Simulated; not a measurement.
# C: one candidate of a structure search, part 2 of 3

Aim: relax a trial structure of C and see where it ends.

DFT PBE, scalar-relativistic, plane waves, PAW. The steps go on from the part before.

## Step 4: Rough relaxation on the coarse mesh

Input file input.yaml:

```yaml
crystal:
  lattice:
    - [1.738226, 0.0, 0.0]
    - [0.0, 1.85872263, 0.0]
    - [0.0, 0.0, 2.5068578]
  atoms:
    - { symbol: C, position: [0.0, 0.0, 0.44215691] }
    - { symbol: C, position: [0.5, 0.5, 0.55784309] }
basis:
  ecutwfc: 420
kpoints:
  mp_grid: { grid: [10, 10, 6] }
hamiltonian:
  xc: pbe
scf:
  occupations: { method: gaussian, width: 0.1 }
  lower_state_search: "off"
output:
  forces: true
  stress: true
  eigenvalues: true
relax:
  adjacent_minimum: "off"
  f_tol: 0.04
  max_steps: 70
  cell: { stress_tol: 0.4 }
```

On the command line:

```bash
$ dft run input.yaml --threads 1 --pin off --max-ram 2560MiB --backend cpu --events-out ev --progress --plain --runs-dir out
```

The program printed:

```text
Warning: RAYON_NUM_THREADS=1 ignored (pool sized by the plan → 1); use --threads N
Engine: dft, x86_64-unknown-linux-gnu
Pseudopotentials: kind: paw
Pseudopotential: C, paw, valence charge 4, recommended cutoff 420 eV (normal), C.paw
Functional definition: PBE
  parameter kappa = 0.804
  parameter beta = 0.06672455060314922
  exchange = pbe_x(kappa = kappa, mu = beta*pi^2/3)
  correlation = pbe_c(beta = beta)
Crystal: 2 atoms, lattice volume = 8.099 Å³
Basis set: ecut = 420 eV, 151 PW (Γ), exchange–correlation on 24×30×36 points (8 copies of the dense FFT grid, shifted against one another)
Bands: 8, of which v1, the nominal top of the filled ones, is band 4 counted from 1 (3 counted from 0)
Symmetry: 8 space group operations
Space group: Pmmn (ITA 59), of the structure as read, at distance tolerance 2.0e-5 Å
k-points: 144 of 600
Non-local potential: C, projectors of the file, l = 0: 2, l = 1: 2, l = 2: 1
PAW form: soft (Blöchl's): semilocal exchange-correlation on the pseudo side does not see the compensation charge
PAW one-centre angular grid: C, 110 points (default); XC on 64 Gauss nodes
Initial density: superposition of atomic densities (neutral atoms: chi_scale 0, normalization atom), corrected by the library's trained network
Initial wavefunctions: pseudopotential atomic-orbital guess
Functional: x = pbe(κ = 0.804, μ = 0.2195149727645171), c = pbe(β = 0.06672455060314922)
SCF iter   1: F=—  HF=-487.347375 eV  |F-HF|=—  |Δ(HF+E_count)|=         —  Δρ=5.77e-2  dr2=7.67e-2  ethr=1.77e-3  ⟨swp⟩=4.6  Hψ=7761  notcnv=0
preconditioner: auto → none  [metal: Δε(μ)=0.037 eV  Ē_g=24.585 eV  σ=0.100 eV  W_gap=0.21  n_scr=2 (ndim 8)  ℏωp=36.9 eV  f_vac=0.000  D(μ)=0.71/eV (n_scr^D=6)  sad-step TF]
SCF iter   2: F=—  HF=-487.353723 eV  |F-HF|=—  |Δ(HF+E_count)|=   6.35e-3  Δρ=3.33e-2  dr2=2.76e-2  ethr=9.58e-4  ⟨swp⟩=2.0  Hψ=2561  notcnv=0  defer=7
SCF iter   3: F=—  HF=-487.358046 eV  |F-HF|=—  |Δ(HF+E_count)|=   4.32e-3  Δρ=2.63e-3  dr2=3.65e-4  ethr=3.46e-4  ⟨swp⟩=2.3  Hψ=1744  notcnv=0  defer=7
SCF iter   4: F=—  HF=-487.357939 eV  |F-HF|=—  |Δ(HF+E_count)|=   1.07e-4  Δρ=6.44e-4  dr2=1.26e-5  ethr=4.56e-6  ⟨swp⟩=2.4  Hψ=1633  notcnv=0  defer=7
SCF iter   5: F=—  HF=-487.357964 eV  |F-HF|=—  |Δ(HF+E_count)|=   2.54e-5  Δρ=7.93e-5  dr2=2.11e-7  ethr=1.58e-7  ⟨swp⟩=2.3  Hψ=1607  notcnv=0  defer=7
SCF iter   6: F=-487.357964 eV  HF=-487.357964 eV  |F-HF|=1.23e-9  |Δ(HF+E_count)|=   1.83e-7  Δρ=5.29e-6  dr2=8.45e-10  ethr=1.25e-9  ⟨swp⟩=5.9  Hψ=5861  notcnv=0
SCF 1 converged in 6 iterations: F = -487.357964 eV  dr2 = 8.45e-10
relax step   1: F+E_penalty+E_count = -487.35796414 eV  Δ(F+E_penalty+E_count) = +0.000e0 eV  max|allowed force component| = 3.056e0 eV/Å  Δτ_max = 0.0000 Å  P = +549.486 GPa  Ω = 8.099 Å³  (6 SCF iters, dr2 threshold 1.00e-7 eV, accepted)
Crystal: 2 atoms, lattice volume = 8.946 Å³
Basis set: ecut = 420 eV, 169 PW (Γ), exchange–correlation on 24×30×36 points (8 copies of the dense FFT grid, shifted against one another)
Initial density: handed on by an earlier stage of this run
Initial wavefunctions: those handed on with the density
iter 1 solved again at ethr=2.67e-3 eV; its pass at ethr=3.10e-3 eV (dr2=2.13e-1 eV) is discarded
SCF iter   1: F=—  HF=-490.706196 eV  |F-HF|=—  |Δ(HF+E_count)|=         —  Δρ=4.82e-2  dr2=2.12e-1  ethr=2.67e-3  ⟨swp⟩=1.0  Hψ=10208  notcnv=0
preconditioner: auto → none  [metal: Δε(μ)=0.052 eV  Ē_g=22.707 eV  σ=0.100 eV  W_gap=0.28  n_scr=2 (ndim 8)  ℏωp=35.1 eV  f_vac=0.000  D(μ)=0.53/eV (n_scr^D=4)]
SCF iter   2: F=—  HF=-490.629978 eV  |F-HF|=—  |Δ(HF+E_count)|=   7.62e-2  Δρ=7.52e-3  dr2=3.16e-3  ethr=2.65e-3  ⟨swp⟩=2.8  Hψ=2160  notcnv=0
SCF iter   3: F=—  HF=-490.630833 eV  |F-HF|=—  |Δ(HF+E_count)|=   8.55e-4  Δρ=2.65e-3  dr2=2.26e-4  ethr=3.95e-5  ⟨swp⟩=1.8  Hψ=1868  notcnv=0
SCF iter   4: F=—  HF=-490.631160 eV  |F-HF|=—  |Δ(HF+E_count)|=   3.27e-4  Δρ=1.80e-4  dr2=1.33e-6  ethr=2.83e-6  ⟨swp⟩=1.9  Hψ=1566  notcnv=0
SCF iter   5: F=—  HF=-490.631174 eV  |F-HF|=—  |Δ(HF+E_count)|=   1.40e-5  Δρ=1.87e-5  dr2=1.75e-8  ethr=2.50e-9  ⟨swp⟩=6.3  Hψ=6152  notcnv=0
SCF iter   6: F=-490.631174 eV  HF=-490.631174 eV  |F-HF|=6.74e-11  |Δ(HF+E_count)|=   9.60e-9  Δρ=2.58e-6  dr2=1.55e-10  ethr=2.19e-10  ⟨swp⟩=1.8  Hψ=3680  notcnv=0
SCF 2 converged in 6 iterations: F = -490.631174 eV  dr2 = 1.55e-10
relax step   2: F+E_penalty+E_count = -490.63117401 eV  Δ(F+E_penalty+E_count) = -3.273e0 eV  max|allowed force component| = 5.266e-2 eV/Å  Δτ_max = 0.0025 Å  P = +369.081 GPa  Ω = 8.946 Å³  energy of the carried Pulay correction = -8.639e-3 eV  (6 SCF iters, dr2 threshold 2.00e-7 eV, accepted)
Crystal: 2 atoms, lattice volume = 9.810 Å³
Basis set: ecut = 420 eV, 205 PW (Γ), exchange–correlation on 24×30×36 points (8 copies of the dense FFT grid, shifted against one another)
iter 1 solved again at ethr=1.50e-3 eV; its pass at ethr=3.10e-3 eV (dr2=1.20e-1 eV) is discarded
SCF iter   1: F=—  HF=-492.924554 eV  |F-HF|=—  |Δ(HF+E_count)|=         —  Δρ=3.32e-2  dr2=1.19e-1  ethr=1.50e-3  ⟨swp⟩=1.0  Hψ=10172  notcnv=0
preconditioner: auto → none  [metal: Δε(μ)=0.038 eV  Ē_g=21.268 eV  σ=0.100 eV  W_gap=0.21  n_scr=2 (ndim 8)  ℏωp=33.5 eV  f_vac=0.000  D(μ)=0.58/eV (n_scr^D=4)]
SCF iter   2: F=—  HF=-492.882968 eV  |F-HF|=—  |Δ(HF+E_count)|=   4.16e-2  Δρ=7.87e-3  dr2=3.72e-3  ethr=1.49e-3  ⟨swp⟩=2.9  Hψ=2185  notcnv=0
SCF iter   3: F=—  HF=-492.882942 eV  |F-HF|=—  |Δ(HF+E_count)|=   2.60e-5  Δρ=2.56e-3  dr2=2.30e-4  ethr=4.65e-5  ⟨swp⟩=1.8  Hψ=1810  notcnv=0
SCF iter   4: F=—  HF=-492.883085 eV  |F-HF|=—  |Δ(HF+E_count)|=   1.43e-4  Δρ=2.36e-4  dr2=1.57e-6  ethr=2.87e-6  ⟨swp⟩=1.9  Hψ=1576  notcnv=0
SCF iter   5: F=—  HF=-492.883065 eV  |F-HF|=—  |Δ(HF+E_count)|=   2.01e-5  Δρ=1.50e-5  dr2=1.54e-8  ethr=2.50e-9  ⟨swp⟩=6.0  Hψ=6039  notcnv=0
SCF iter   6: F=-492.883065 eV  HF=-492.883065 eV  |F-HF|=7.14e-11  |Δ(HF+E_count)|=   4.11e-9  Δρ=1.43e-6  dr2=6.02e-11  ethr=1.93e-10  ⟨swp⟩=1.6  Hψ=3557  notcnv=0
SCF 3 converged in 6 iterations: F = -492.883065 eV  dr2 = 6.02e-11
relax step   3: F+E_penalty+E_count = -492.88306484 eV  Δ(F+E_penalty+E_count) = -2.252e0 eV  max|allowed force component| = 1.543e0 eV/Å  Δτ_max = 0.0065 Å  P = +241.145 GPa  Ω = 9.810 Å³  energy of the carried Pulay correction = -1.662e-2 eV  (6 SCF iters, dr2 threshold 2.00e-7 eV, accepted)
[... from here on, the SCF cycles and remarks between the steps are left out ...]
relax step   4: F+E_penalty+E_count = -494.34052033 eV  Δ(F+E_penalty+E_count) = -1.457e0 eV  max|allowed force component| = 2.093e0 eV/Å  Δτ_max = 0.0156 Å  P = +155.292 GPa  Ω = 10.620 Å³  energy of the carried Pulay correction = -2.343e-2 eV  (5 SCF iters, dr2 threshold 2.00e-7 eV, accepted)
relax step   5: F+E_penalty+E_count = -495.32975310 eV  Δ(F+E_penalty+E_count) = -9.892e-1 eV  max|allowed force component| = 1.883e0 eV/Å  Δτ_max = 0.0280 Å  P = +90.677 GPa  Ω = 11.488 Å³  energy of the carried Pulay correction = -3.013e-2 eV  (5 SCF iters, dr2 threshold 2.00e-7 eV, accepted)
relax step   6: F+E_penalty+E_count = -495.98270289 eV  Δ(F+E_penalty+E_count) = -6.529e-1 eV  max|allowed force component| = 1.189e0 eV/Å  Δτ_max = 0.0437 Å  P = +40.860 GPa  Ω = 12.525 Å³  energy of the carried Pulay correction = -3.741e-2 eV  (6 SCF iters, dr2 threshold 2.00e-7 eV, accepted)
relax step   7: F+E_penalty+E_count = -496.20726736 eV  Δ(F+E_penalty+E_count) = -2.246e-1 eV  max|allowed force component| = 1.778e-1 eV/Å  Δτ_max = 0.0460 Å  P = -2.798 GPa  Ω = 13.603 Å³  energy of the carried Pulay correction = -4.427e-2 eV  (6 SCF iters, dr2 threshold 2.00e-7 eV, accepted)
relax step   8: F+E_penalty+E_count = -496.22161354 eV  Δ(F+E_penalty+E_count) = -1.435e-2 eV  max|allowed force component| = 6.661e-2 eV/Å  Δτ_max = 0.0049 Å  P = -0.950 GPa  Ω = 13.625 Å³  energy of the carried Pulay correction = -4.441e-2 eV  (6 SCF iters, dr2 threshold 2.00e-7 eV, accepted)
relax step   9: F+E_penalty+E_count = -496.22233954 eV  Δ(F+E_penalty+E_count) = -7.260e-4 eV  max|allowed force component| = 2.469e-2 eV/Å  Δτ_max = 0.0017 Å  P = -0.325 GPa  Ω = 13.571 Å³  energy of the carried Pulay correction = -4.408e-2 eV  (6 SCF iters, dr2 threshold 2.00e-7 eV, accepted)
relax step  10: F+E_penalty+E_count = -496.22237082 eV  Δ(F+E_penalty+E_count) = -3.127e-5 eV  max|allowed force component| = 3.783e-4 eV/Å  Δτ_max = 0.0010 Å  P = +0.015 GPa  Ω = 13.576 Å³  energy of the carried Pulay correction = -4.411e-2 eV  (6 SCF iters, dr2 threshold 2.00e-7 eV, accepted)
relax step  11: F+E_penalty+E_count = -496.50579204 eV  Δ(F+E_penalty+E_count) = -2.834e-1 eV  max|allowed force component| = 3.733e-4 eV/Å  Δτ_max = 0.0000 Å  P = +13.926 GPa  Ω = 13.576 Å³  stress off target by 2.24e1 GPa  SCF on the basis re-selected at this cell (its energy is not comparable with the rows above)  (6 SCF iters)
relax step  12: F+E_penalty+E_count = -496.53973951 eV  Δ(F+E_penalty+E_count) = -3.395e-2 eV  max|allowed force component| = 2.036e-2 eV/Å  Δτ_max = 0.0008 Å  P = +3.987 GPa  Ω = 14.325 Å³  energy of the carried Pulay correction = -4.401e-3 eV  (6 SCF iters, dr2 threshold 2.00e-7 eV, accepted)
relax step  13: F+E_penalty+E_count = -496.55412046 eV  Δ(F+E_penalty+E_count) = -1.438e-2 eV  max|allowed force component| = 5.052e-2 eV/Å  Δτ_max = 0.0011 Å  P = -1.438 GPa  Ω = 15.134 Å³  energy of the carried Pulay correction = -1.091e-2 eV  (6 SCF iters, dr2 threshold 2.00e-7 eV, accepted)
relax step  14: F+E_penalty+E_count = -496.57201877 eV  Δ(F+E_penalty+E_count) = -1.790e-2 eV  max|allowed force component| = 1.704e-2 eV/Å  Δτ_max = 0.0026 Å  P = -1.759 GPa  Ω = 15.756 Å³  energy of the carried Pulay correction = -1.727e-2 eV  (6 SCF iters, dr2 threshold 2.00e-7 eV, accepted)
relax step  15: F+E_penalty+E_count = -496.58213346 eV  Δ(F+E_penalty+E_count) = -1.011e-2 eV  max|allowed force component| = 3.047e-2 eV/Å  Δτ_max = 0.0005 Å  P = -2.992 GPa  Ω = 16.361 Å³  energy of the carried Pulay correction = -2.342e-2 eV  (6 SCF iters, dr2 threshold 2.00e-7 eV, accepted)
relax step  16: F+E_penalty+E_count = -496.58493738 eV  Δ(F+E_penalty+E_count) = -2.804e-3 eV  max|allowed force component| = 8.951e-4 eV/Å  Δτ_max = 0.0012 Å  P = -0.927 GPa  Ω = 16.317 Å³  energy of the carried Pulay correction = -2.296e-2 eV  (6 SCF iters, dr2 threshold 2.00e-7 eV, accepted)
relax step  17: F+E_penalty+E_count = -496.58547054 eV  Δ(F+E_penalty+E_count) = -5.332e-4 eV  max|allowed force component| = 5.868e-6 eV/Å  Δτ_max = 0.0000 Å  P = +0.010 GPa  Ω = 16.287 Å³  energy of the carried Pulay correction = -2.266e-2 eV  (6 SCF iters, dr2 threshold 2.00e-7 eV, accepted)
relax step  18: F+E_penalty+E_count = -496.63220755 eV  Δ(F+E_penalty+E_count) = -4.674e-2 eV  max|allowed force component| = 5.895e-6 eV/Å  Δτ_max = 0.0000 Å  P = +1.689 GPa  Ω = 16.287 Å³  stress off target by 4.82e0 GPa  SCF on the basis re-selected at this cell (its energy is not comparable with the rows above)  (6 SCF iters)
relax step  19: F+E_penalty+E_count = -496.64199984 eV  Δ(F+E_penalty+E_count) = -9.792e-3 eV  max|allowed force component| = 3.137e-2 eV/Å  Δτ_max = 0.0012 Å  P = +0.857 GPa  Ω = 16.856 Å³  energy of the carried Pulay correction = -2.274e-3 eV  (6 SCF iters, dr2 threshold 2.00e-7 eV, accepted)
relax step  20: F+E_penalty+E_count = -496.64240351 eV  Δ(F+E_penalty+E_count) = -4.037e-4 eV  max|allowed force component| = 1.908e-2 eV/Å  Δτ_max = 0.0005 Å  P = +0.902 GPa  Ω = 17.241 Å³  energy of the carried Pulay correction = -4.137e-3 eV  (6 SCF iters, dr2 threshold 2.00e-7 eV, accepted)
relax step  21: F+E_penalty+E_count = -496.64365526 eV  Δ(F+E_penalty+E_count) = -1.252e-3 eV  max|allowed force component| = 5.511e-3 eV/Å  Δτ_max = 0.0005 Å  P = -0.243 GPa  Ω = 17.526 Å³  energy of the carried Pulay correction = -5.745e-3 eV  (6 SCF iters, dr2 threshold 2.00e-7 eV, accepted)
relax step  22: F+E_penalty+E_count = -496.64073715 eV  Δ(F+E_penalty+E_count) = +2.918e-3 eV  max|allowed force component| = 1.282e-2 eV/Å  Δτ_max = 0.0006 Å  P = -0.385 GPa  Ω = 18.164 Å³  energy of the carried Pulay correction = -9.932e-3 eV  (6 SCF iters, dr2 threshold 2.00e-7 eV, accepted)
relax step  23: F+E_penalty+E_count = -496.64297773 eV  Δ(F+E_penalty+E_count) = -2.241e-3 eV  max|allowed force component| = 2.214e-4 eV/Å  Δτ_max = 0.0004 Å  P = +0.013 GPa  Ω = 17.926 Å³  energy of the carried Pulay correction = -8.241e-3 eV  (6 SCF iters, dr2 threshold 2.00e-7 eV, accepted)
relax step  24: F+E_penalty+E_count = -496.64268895 eV  Δ(F+E_penalty+E_count) = +2.888e-4 eV  max|allowed force component| = 1.058e-4 eV/Å  Δτ_max = 0.0000 Å  P = -0.011 GPa  Ω = 17.978 Å³  energy of the carried Pulay correction = -8.598e-3 eV  (6 SCF iters, dr2 threshold 2.00e-7 eV, accepted)
relax step  25: F+E_penalty+E_count = -496.65737117 eV  Δ(F+E_penalty+E_count) = -1.468e-2 eV  max|allowed force component| = 1.059e-4 eV/Å  Δτ_max = 0.0000 Å  P = +0.310 GPa  Ω = 17.978 Å³  stress off target by 1.40e0 GPa  SCF on the basis re-selected at this cell (its energy is not comparable with the rows above)  (6 SCF iters)
relax step  26: F+E_penalty+E_count = -496.65852273 eV  Δ(F+E_penalty+E_count) = -1.152e-3 eV  max|allowed force component| = 4.312e-5 eV/Å  Δτ_max = 0.0000 Å  P = +0.280 GPa  Ω = 18.295 Å³  energy of the carried Pulay correction = -1.152e-3 eV  (6 SCF iters, dr2 threshold 2.00e-7 eV, accepted)
relax step  27: F+E_penalty+E_count = -496.65792240 eV  Δ(F+E_penalty+E_count) = +6.003e-4 eV  max|allowed force component| = 2.616e-4 eV/Å  Δτ_max = 0.0000 Å  P = +0.057 GPa  Ω = 18.900 Å³  energy of the carried Pulay correction = -3.758e-3 eV  (4 SCF iters, dr2 threshold 2.00e-7 eV, accepted)
relax step  28: F+E_penalty+E_count = -496.65737894 eV  Δ(F+E_penalty+E_count) = +5.435e-4 eV  max|allowed force component| = 1.441e-4 eV/Å  Δτ_max = 0.0000 Å  P = -0.001 GPa  Ω = 19.025 Å³  energy of the carried Pulay correction = -4.366e-3 eV  (5 SCF iters, accepted)
relax step  29: F+E_penalty+E_count = -496.66320662 eV  Δ(F+E_penalty+E_count) = -5.828e-3 eV  max|allowed force component| = 1.441e-4 eV/Å  Δτ_max = 0.0000 Å  P = +0.112 GPa  Ω = 19.025 Å³  stress off target by 5.48e-1 GPa  SCF on the basis re-selected at this cell (its energy is not comparable with the rows above)  (4 SCF iters)
relax step  30: F+E_penalty+E_count = -496.66263190 eV  Δ(F+E_penalty+E_count) = +5.747e-4 eV  max|allowed force component| = 2.664e-4 eV/Å  Δτ_max = 0.0000 Å  P = +0.028 GPa  Ω = 19.488 Å³  energy of the carried Pulay correction = -1.701e-3 eV  (4 SCF iters, dr2 threshold 2.00e-7 eV, accepted)
relax step  31: F+E_penalty+E_count = -496.66148651 eV  Δ(F+E_penalty+E_count) = +1.145e-3 eV  max|allowed force component| = 2.516e-4 eV/Å  Δτ_max = 0.0000 Å  P = +0.005 GPa  Ω = 19.827 Å³  energy of the carried Pulay correction = -3.117e-3 eV  (5 SCF iters, accepted)
Basis set: ecut = 420 eV, 401 PW (Γ), exchange–correlation on 32×32×54 points (8 copies of the dense FFT grid, shifted against one another)
iter 1 solved again at ethr=6.44e-7 eV; its pass at ethr=3.10e-3 eV (dr2=5.16e-5 eV) is discarded
SCF iter   1: F=—  HF=-496.665287 eV  |F-HF|=—  |Δ(HF+E_count)|=         —  Δρ=3.16e-4  dr2=2.99e-6  ethr=6.44e-7  ⟨swp⟩=2.5  Hψ=10538  notcnv=0
preconditioner: auto → none  [metal: Δε(μ)=0.171 eV  Ē_g=15.429 eV  σ=0.100 eV  W_gap=0.49  n_scr=2 (ndim 8)  ℏωp=23.6 eV  f_vac=0.097  D(μ)=0.27/eV (n_scr^D=0)]
SCF iter   2: F=—  HF=-496.665322 eV  |F-HF|=—  |Δ(HF+E_count)|=   3.57e-5  Δρ=1.58e-4  dr2=6.16e-7  ethr=3.74e-8  ⟨swp⟩=2.8  Hψ=1770  notcnv=0
SCF iter   3: F=—  HF=-496.665328 eV  |F-HF|=—  |Δ(HF+E_count)|=   5.13e-6  Δρ=1.74e-5  dr2=7.74e-9  ethr=7.70e-9  ⟨swp⟩=2.1  Hψ=1705  notcnv=0
SCF iter   4: F=-496.665328 eV  HF=-496.665328 eV  |F-HF|=3.93e-10  |Δ(HF+E_count)|=   6.94e-8  Δρ=1.52e-6  dr2=1.21e-10  ethr=1.60e-11  ⟨swp⟩=5.8  Hψ=5394  notcnv=0
SCF 32 converged in 4 iterations: F = -496.665328 eV  dr2 = 1.21e-10
relax step  32: F+E_penalty+E_count = -496.66532770 eV  Δ(F+E_penalty+E_count) = -3.841e-3 eV  max|allowed force component| = 2.517e-4 eV/Å  Δτ_max = 0.0000 Å  P = +0.059 GPa  Ω = 19.827 Å³  stress off target by 3.15e-1 GPa  SCF on the basis re-selected at this cell (its energy is not comparable with the rows above)  (4 SCF iters)
basis re-selected at this cell: Δ(F+E_penalty+E_count) = -3.841e-3 eV, ΔP = +0.054 GPa vs the last step (what re-selecting the basis moved, of the pressure what is left beyond the Pulay correction that the steps carried, after the strain that the cell walked since its last selection, with what the two solves' SCF thresholds leave and, on support functions, any second-order correction that the steps lacked; it is no measure of the basis error at this ecutwfc). The dense FFT grid was sized anew with the basis: this SCF ran on 16×16×27 points, the steps before it on 16×16×25, so part of this shift can come from that change (see relax.cell in the input reference). This SCF's stress stands 3.15e-1 GPa from its target on what of the cell is left free (relax.cell.stress_tol is 4.00e-1 GPa) and its largest allowed force component is 2.52e-4 eV/Å (relax.f_tol is 4.00e-2 eV/Å): within both
SCF converged after 4 iterations
Free energy (F): -496.665328 eV
Harris-Foulkes:  -496.665328 eV  (|F-HF|=3.93e-10)
Internal energy: -496.663977 eV  (E = F + TS)
E sigma→0 (E₀):  -496.664652 eV
Entropy (-TS):   -0.001351 eV (-0.675 meV/atom)
Fermi energy:    5.368107 eV
--- Per-component energies (eV) ---
  E_band       = -18.190648
  E_kinetic    = 171.726834
  E_local      = -326.548142  (includes V_loc(G=0)·N_el)
  E_nonlocal   = 54.870516
  E_hartree    = 104.812196
  E_xc         = -94.329750
  E_vxc        = -116.732550  (∫ρ·V_xc dr)
  E_paw        = -196.729574  (= ΣΔE_a)
  E_vpaw       = -11.131674  (= ΣTr[D̂ρ^β])
  E_aug_tail   = 0.000011  (compensation charges beyond the density's cutoff)
  E_ewald      = -210.466067
  E_smearing   = -0.001351  (= −TS)
  E_closure    = -0.000000  (closes the sum)
  Σ components = -496.665328   (vs F -496.665328, Δ=0.00e0)
--- Forces (eV/Å), atoms counted from 1 ---
  atom   1  C      0.00000000     0.00000000     0.00025170
  atom   2  C     -0.00000000    -0.00000000    -0.00025170
  max |Σ_I F_I| component: 0.00e0 eV/Å
--- Stress (GPa, compression-positive) ---
       -0.068931       0.000000       0.000000
        0.000000      -0.069770       0.000000
        0.000000       0.000000       0.314901
  P = ⅓ Tr σ = 0.0587 GPa (0.587 kbar)
--- Band table (eV; the first three rows and the last of 144) ---
  k-point 0: bands = ["-13.6609", "-0.8310", "2.6956", "2.6957", "9.5407", "13.0937", "14.2855", "19.4702"]
  k-point 1: bands = ["-13.6312", "-1.1537", "2.7006", "2.7006", "10.4864", "13.1241", "14.2449", "19.5167"]
  k-point 2: bands = ["-13.5703", "-1.7222", "2.7089", "2.7089", "12.8029", "13.1923", "14.1478", "19.6128"]
  k-point 143: bands = ["-4.5746", "-4.5746", "-0.9254", "-0.9254", "7.0999", "7.0999", "17.1315", "17.1315"]
--- Relaxed structure (27 steps of the walk, 27 accepted, 5 SCFs on fresh bases) ---
  F+E_penalty+E_count = -496.66532770 eV   max|allowed force component| = 2.517e-4 eV/Å   (the final SCF, on the basis selected at the relaxed cell)
  cell:  # Å, volume = 19.8266 Å³
    - [2.299478237845653, 0.0, 0.0]
    - [0.0, 2.2994800489980505, 0.0]
    - [0.0, 0.0, 3.749638785029651]
  atoms:
    - { symbol: C, position: [0.0, 0.0, 0.4999967099289791] }
    - { symbol: C, position: [0.5, 0.5000000000000001, 0.5000032900710208] }
```

It took 39 s on 1 thread of Intel Xeon at 2.70GHz, shared host; peak memory 0.31 GiB.

Step by step:

| step | E - E(step 1) (eV/cell) | largest force component (eV/Å) | pressure (GPa) | volume (Å³) |
| --- | --- | --- | --- | --- |
| 1 | 0.0000 | 3.0563 | 549.49 | 8.10 |
| 2 | -3.2732 | 0.0527 | 369.08 | 8.95 |
| 3 | -5.5251 | 1.5430 | 241.15 | 9.81 |
| 4 | -6.9826 | 2.0926 | 155.29 | 10.62 |
| 5 | -7.9718 | 1.8832 | 90.68 | 11.49 |
| 6 | -8.6247 | 1.1894 | 40.86 | 12.52 |
| 7 | -8.8493 | 0.1778 | -2.80 | 13.60 |
| 8 | -8.8637 | 0.0666 | -0.95 | 13.63 |
| 9 | -8.8644 | 0.0247 | -0.32 | 13.57 |
| 10 | -8.8644 | 0.0004 | 0.02 | 13.58 |
| 11 | -9.1478 | 0.0004 | 13.93 | 13.58 |
| 12 | -9.1818 | 0.0204 | 3.99 | 14.32 |
| 13 | -9.1962 | 0.0505 | -1.44 | 15.13 |
| 14 | -9.2141 | 0.0170 | -1.76 | 15.76 |
| 15 | -9.2242 | 0.0305 | -2.99 | 16.36 |
| 16 | -9.2270 | 0.0009 | -0.93 | 16.32 |
| 17 | -9.2275 | 0.0000 | 0.01 | 16.29 |
| 18 | -9.2742 | 0.0000 | 1.69 | 16.29 |
| 19 | -9.2840 | 0.0314 | 0.86 | 16.86 |
| 20 | -9.2844 | 0.0191 | 0.90 | 17.24 |
| 21 | -9.2857 | 0.0055 | -0.24 | 17.53 |
| 22 | -9.2828 | 0.0128 | -0.38 | 18.16 |
| 23 | -9.2850 | 0.0002 | 0.01 | 17.93 |
| 24 | -9.2847 | 0.0001 | -0.01 | 17.98 |
| 25 | -9.2994 | 0.0001 | 0.31 | 17.98 |
| 26 | -9.3006 | 0.0000 | 0.28 | 18.29 |
| 27 | -9.3000 | 0.0003 | 0.06 | 18.90 |
| 28 | -9.2994 | 0.0001 | 0.00 | 19.02 |
| 29 | -9.3052 | 0.0001 | 0.11 | 19.02 |
| 30 | -9.3047 | 0.0003 | 0.03 | 19.49 |
| 31 | -9.3035 | 0.0003 | 0.00 | 19.83 |
| 32 | -9.3074 | 0.0003 | 0.06 | 19.83 |

Step 1 is the start. Steps 11, 18, 25, 29, 32 each repeat the geometry before them on a plane-wave basis chosen anew, so the energy can jump there without any move. The walk judges its steps with a correction for the finite basis (Pulay term) that this column leaves out, so accepted steps can climb here and lower ones be refused.

|  | before | after | change |
| --- | --- | --- | --- |
| a (Å) | 1.738 | 2.299 | +32.3 % |
| b (Å) | 1.859 | 2.299 | +23.7 % |
| c (Å) | 2.507 | 3.750 | +49.6 % |
| volume (Å³/atom) | 4.05 | 9.91 | +144.8 % |
| shortest distance (Å) | 1.305 | 1.626 | +24.6 % |
| space group (0.01 Å) | Pmmn | P4/mmm | changed |

The end holds layers, chains or molecules that no bond joins, and this functional has no dispersion term, so the space between them comes out too large.

(Part 2 of 3 ends here.)
